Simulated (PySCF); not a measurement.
**CH3Cl3Ge (GeMeCl3) at 6 levels**

We compute a comparison of 6 runs (HF/STO-3G, B3LYP/6-31G*, PBE/6-31G*, PBE0/pcseg-1, MP2/def2-SVP) of CH3Cl3Ge (GeMeCl3). The job is set up through a Python script.

The calculation is run with PySCF 2.14.0.

## 1. The molecule

The species is CH3Cl3Ge (8 atoms), meant as a singlet with charge 0. SMILES: `[CH3][Ge]([Cl])([Cl])[Cl]`. The shape comes from GFN2-xTB, which is rough for such elements, and wasn't checked as a minimum.

Bond lengths: Ge1–C2 2.002 Å, Ge1–Cl6 2.130 Å, Ge1–Cl7 2.129 Å, Ge1–Cl8 2.130 Å, C2–H3 1.085 Å, C2–H4 1.085 Å, C2–H5 1.085 Å. Some angles: C2–Ge1–Cl6 111.0°, C2–Ge1–Cl7 110.9°, C2–Ge1–Cl8 110.9°, Cl6–Ge1–Cl7 108.1°, Cl6–Ge1–Cl8 108.0°, Cl7–Ge1–Cl8 107.8°, Ge1–C2–H3 109.6°, Ge1–C2–H4 109.4°, Ge1–C2–H5 109.4°, H3–C2–H4 109.5°.

## 2. Energy and forces at HF/STO-3G (run 1)

Contents of input.py:

```python
# GeMeCl3
import pyscf.grad
from pyscf import gto, scf

mol = gto.M(
    atom='''
Ge       0.000040       0.002930      -0.851010
C        0.002200      -0.002930       1.151290
H       -1.018180       0.053700       1.515780
H        0.564510       0.850960       1.514420
H        0.463560      -0.918180       1.507940
Cl       1.986780      -0.015910      -1.617600
Cl      -0.982540       1.734700      -1.605690
Cl      -1.016360      -1.705280      -1.615110
''',
    basis='sto-3g',
    max_memory=1860,
    charge=0,
    verbose=4,
)

hf = scf.RHF(mol)
hf.conv_tol = 1e-10
hf.kernel()
if not hf.converged:
    hf = hf.newton().run(hf.mo_coeff, hf.mo_occ)

energy = hf.e_tot
print('E = %.10f Eh' % energy)
grad = hf.Gradients().kernel()
hf.analyze()
```

Command:

```sh
OMP_NUM_THREADS=1 python input.py
```

Standard output:

```text
PySCF version 2.14.0

[... 78 lines left out ...]
Two-electron Coulomb Energy =         2217.564590600517477
[... 7 lines left out ...]
MO #5   energy= -50.5581748347793  occ= 2
[... 5 lines left out ...]
MO #11  energy= -10.3791713983625  occ= 2
[... 5 lines left out ...]
MO #17  energy= -7.81777653571202  occ= 2
[... 5 lines left out ...]
MO #23  energy= -4.68758551126425  occ= 2
[... 5 lines left out ...]
MO #29  energy= -0.956376396115495 occ= 2
[... 5 lines left out ...]
MO #35  energy= -0.639060575374855 occ= 2
[... 5 lines left out ...]
MO #41  energy= -0.428551449958576 occ= 2
[... 5 lines left out ...]
MO #47  energy= 0.221609347143694  occ= 0
[... 5 lines left out ...]
MO #53  energy= 0.698232598621285  occ= 0
[... 25 lines left out ...]
pop of  2 H 1s            0.94175
pop of  3 H 1s            0.94192
pop of  4 H 1s            0.94196
pop of  5 Cl 1s           2.00000
pop of  5 Cl 2s           1.99988
pop of  5 Cl 3s           1.92787
pop of  5 Cl 2px          1.99971
pop of  5 Cl 2py          1.99998
pop of  5 Cl 2pz          1.99994
pop of  5 Cl 3px          1.47347
pop of  5 Cl 3py          1.96086
pop of  5 Cl 3pz          1.90054
pop of  6 Cl 1s           2.00000
pop of  6 Cl 2s           1.99988
pop of  6 Cl 3s           1.92782
pop of  6 Cl 2px          1.99991
pop of  6 Cl 2py          1.99977
pop of  6 Cl 2pz          1.99994
pop of  6 Cl 3px          1.84135
pop of  6 Cl 3py          1.59129
pop of  6 Cl 3pz          1.90279
pop of  7 Cl 1s           2.00000
pop of  7 Cl 2s           1.99988
pop of  7 Cl 3s           1.92785
pop of  7 Cl 2px          1.99991
pop of  7 Cl 2py          1.99978
pop of  7 Cl 2pz          1.99994
pop of  7 Cl 3px          1.83322
pop of  7 Cl 3py          1.60123
pop of  7 Cl 3pz          1.90108
 ** Mulliken atomic charges  **
charge of    0Ge =      0.83604
charge of    1C =     -0.22253
charge of    2H =      0.05825
charge of    3H =      0.05808
charge of    4H =      0.05804
charge of    5Cl =     -0.26225
charge of    6Cl =     -0.26275
charge of    7Cl =     -0.26288
Dipole moment(X, Y, Z, Debye):  0.02736, -0.00605,  3.27208
```

It took 3 s on 1 thread of Intel Xeon 6975P-C (Granite Rapids), shared host; peak memory 0.13 GiB.

## 3. Energy and forces at B3LYP/6-31G(d) (spherical functions) (run 2)

Contents of job.py:

```python
# GeMeCl3
from pyscf import gto, dft

system = gto.M(
    atom=[
    ('Ge', (0.000040, 0.002930, -0.851010)),
    ('C', (0.002200, -0.002930, 1.151290)),
    ('H', (-1.018180, 0.053700, 1.515780)),
    ('H', (0.564510, 0.850960, 1.514420)),
    ('H', (0.463560, -0.918180, 1.507940)),
    ('Cl', (1.986780, -0.015910, -1.617600)),
    ('Cl', (-0.982540, 1.734700, -1.605690)),
    ('Cl', (-1.016360, -1.705280, -1.615110)),
],
    spin=0,
    max_memory=1860,
    basis='6-31g*',
    verbose=4,
)

calc0 = dft.RKS(system)
calc0.xc = 'b3lyp'
calc0.grids.level = 5
calc0.conv_tol = 1e-10
calc0.kernel()
if not calc0.converged:
    calc0 = calc0.newton().run(calc0.mo_coeff, calc0.mo_occ)

etot = calc0.e_tot
print('E = %.10f Eh' % etot)
grad = calc0.nuc_grad_method().kernel()
calc0.analyze()
```

Command:

```sh
OMP_NUM_THREADS=1 python job.py
```

Standard output:

```text
PySCF version 2.14.0

[... 90 lines left out ...]
Nuclear Repulsion Energy =             687.796339224114377
[... 11 lines left out ...]
MO #6   energy= -44.4168249834013  occ= 2
[... 9 lines left out ...]
MO #16  energy= -7.22319530682118  occ= 2
[... 9 lines left out ...]
MO #26  energy= -1.30267854340251  occ= 2
[... 9 lines left out ...]
MO #36  energy= -0.451485168173361 occ= 2
[... 9 lines left out ...]
MO #46  energy= -0.324040402152602 occ= 2
[... 9 lines left out ...]
MO #56  energy= 0.181876490437226  occ= 0
[... 9 lines left out ...]
MO #66  energy= 0.497310180100784  occ= 0
[... 9 lines left out ...]
MO #76  energy= 0.707152485572712  occ= 0
[... 9 lines left out ...]
MO #86  energy= 0.86737712740867   occ= 0
[... 9 lines left out ...]
MO #96  energy= 1.25721415830641   occ= 0
[... 9 lines left out ...]
MO #106 energy= 3.42530162103415   occ= 0
[... 78 lines left out ...]
pop of  6 Cl 2pz          1.99995
pop of  6 Cl 3px          1.83431
pop of  6 Cl 3py          1.63718
pop of  6 Cl 3pz          1.88612
pop of  6 Cl 4px          0.00204
pop of  6 Cl 4py          0.00374
pop of  6 Cl 4pz          0.00201
pop of  6 Cl 3dxy         0.00323
pop of  6 Cl 3dyz         0.00227
pop of  6 Cl 3dz^2        0.00117
pop of  6 Cl 3dxz         0.00089
pop of  6 Cl 3dx2-y2      0.00198
pop of  7 Cl 1s           2.00000
pop of  7 Cl 2s           1.99984
pop of  7 Cl 3s           1.87771
pop of  7 Cl 4s           0.00365
pop of  7 Cl 2px          1.99994
pop of  7 Cl 2py          1.99993
pop of  7 Cl 2pz          1.99995
pop of  7 Cl 3px          1.82799
pop of  7 Cl 3py          1.64496
pop of  7 Cl 3pz          1.88479
pop of  7 Cl 4px          0.00209
pop of  7 Cl 4py          0.00367
pop of  7 Cl 4pz          0.00202
pop of  7 Cl 3dxy         0.00330
pop of  7 Cl 3dyz         0.00224
pop of  7 Cl 3dz^2        0.00116
pop of  7 Cl 3dxz         0.00095
pop of  7 Cl 3dx2-y2      0.00187
 ** Mulliken atomic charges  **
charge of    0Ge =      0.84116
charge of    1C =     -0.48026
charge of    2H =      0.13559
charge of    3H =      0.13544
charge of    4H =      0.13539
charge of    5Cl =     -0.25538
charge of    6Cl =     -0.25588
charge of    7Cl =     -0.25606
Dipole moment(X, Y, Z, Debye):  0.01870, -0.00573,  2.81192
```

It took 39 s on 1 thread of Intel Xeon 6975P-C (Granite Rapids), shared host; peak memory 1.1 GiB.

Runs 3 to 5 aren't shown in full; the table further down has their settings and results.

## 4. Energy and forces at MP2/def2-SVP (run 6)

Contents of calc.py:

```python
# GeMeCl3
from pyscf import gto, scf, mp

mol = gto.M(
    atom='''
Ge     0.000040     0.002930    -0.851010
C      0.002200    -0.002930     1.151290
H     -1.018180     0.053700     1.515780
H      0.564510     0.850960     1.514420
H      0.463560    -0.918180     1.507940
Cl     1.986780    -0.015910    -1.617600
Cl    -0.982540     1.734700    -1.605690
Cl    -1.016360    -1.705280    -1.615110
''',
    spin=0,
    basis='def2-svp',
    max_memory=1860,
    verbose=3,
)

myscf = scf.RHF(mol)
myscf.conv_tol = 1e-10
myscf.kernel()
if not myscf.converged:
    myscf = myscf.newton().run(myscf.mo_coeff, myscf.mo_occ)

pt = mp.MP2(myscf, frozen=25).run()
e_final = pt.e_tot
print(f'total energy: {e_final:.8f} hartree')
grad = pt.nuc_grad_method().kernel()
myscf.analyze()
```

Command:

```sh
OMP_NUM_THREADS=1 python calc.py
```

Standard output:

```text
converged SCF energy = -3492.90471977089
[... 16 lines left out ...]
MO #5   energy= -52.2227792963537  occ= 2
[... 9 lines left out ...]
MO #15  energy= -8.04057623795802  occ= 2
[... 9 lines left out ...]
MO #25  energy= -5.25891864340559  occ= 2
[... 9 lines left out ...]
MO #35  energy= -0.700141989353988 occ= 2
[... 9 lines left out ...]
MO #45  energy= -0.458130726757478 occ= 2
[... 9 lines left out ...]
MO #55  energy= 0.44863745579495   occ= 0
[... 9 lines left out ...]
MO #65  energy= 0.813208735140371  occ= 0
[... 9 lines left out ...]
MO #75  energy= 1.01982680713696   occ= 0
[... 9 lines left out ...]
MO #85  energy= 1.19788727143388   occ= 0
[... 9 lines left out ...]
MO #95  energy= 1.52635785088057   occ= 0
[... 9 lines left out ...]
MO #105 energy= 2.47815278000543   occ= 0
[... 9 lines left out ...]
MO #115 energy= 3.25028528341466   occ= 0
[... 9 lines left out ...]
Dipole moment(X, Y, Z, Debye):  0.02084, -0.00473,  2.63041
```

It took 23 s on 1 thread of Intel Xeon 6975P-C (Granite Rapids), shared host; peak memory 1.6 GiB.

## 5. All runs side by side

```
run                               level  integration grid  Cartesian functions   energy (Eh)  dipole moment (D) of the reference  HOMO energy (eV)  LUMO energy (eV)  wall time
  1                           HF/STO-3G                 –                   no  -3454.844952                                3.27            -10.71              6.03        3 s
  2  B3LYP/6-31G* (spherical functions)                 5                   no  -3497.395901                                2.81             -8.82             -1.47       39 s
  3    PBE/6-31G* (spherical functions)                 5                   no  -3496.372400                                2.77             -7.68             -2.17       39 s
  4                        PBE0/pcseg-1                 5                   no  -3496.590694                                2.70             -9.29             -1.36       45 s
  5  B3LYP/6-31G* (Cartesian functions)                 5                  yes  -3497.411268                                2.80             -8.82             -1.51       41 s
  6                        MP2/def2-SVP                 –                   no  -3493.665607                                2.63            -12.13              3.35       23 s
```

## 6. Results

| quantity | value |
| --- | --- |
| run 6: total energy | -3493.66561 Eh |
| run 6: dipole moment (Hartree–Fock density) | 2.63 D |
| run 6: HOMO energy (Hartree–Fock orbitals) | -12.13 eV |
| run 6: LUMO energy (Hartree–Fock orbitals) | 3.35 eV |
| run 6: HOMO–LUMO gap (Hartree–Fock orbitals) | 15.47 eV |
| run 6: correlation energy (25 core orbitals frozen) | -760.9 mEh |
| run 6: largest force on an atom | 1.528 eV/Å |

What this shows: Over runs 1, 2, 3, 4, 5 the dipole moment (its size) runs from 2.70 D (PBE0/pcseg-1) to 3.27 D (HF/STO-3G). The two ends differ in method and basis. Over runs 1, 2, 3, 4, 5 the HOMO–LUMO gap runs from 5.51 eV (PBE/6-31G*) to 16.75 eV (HF/STO-3G). Totals of different functionals can't be ranked against each other. In run 1 the basis is minimal, so the values are rough. All runs together took 3.2 min, the longest 45 s.
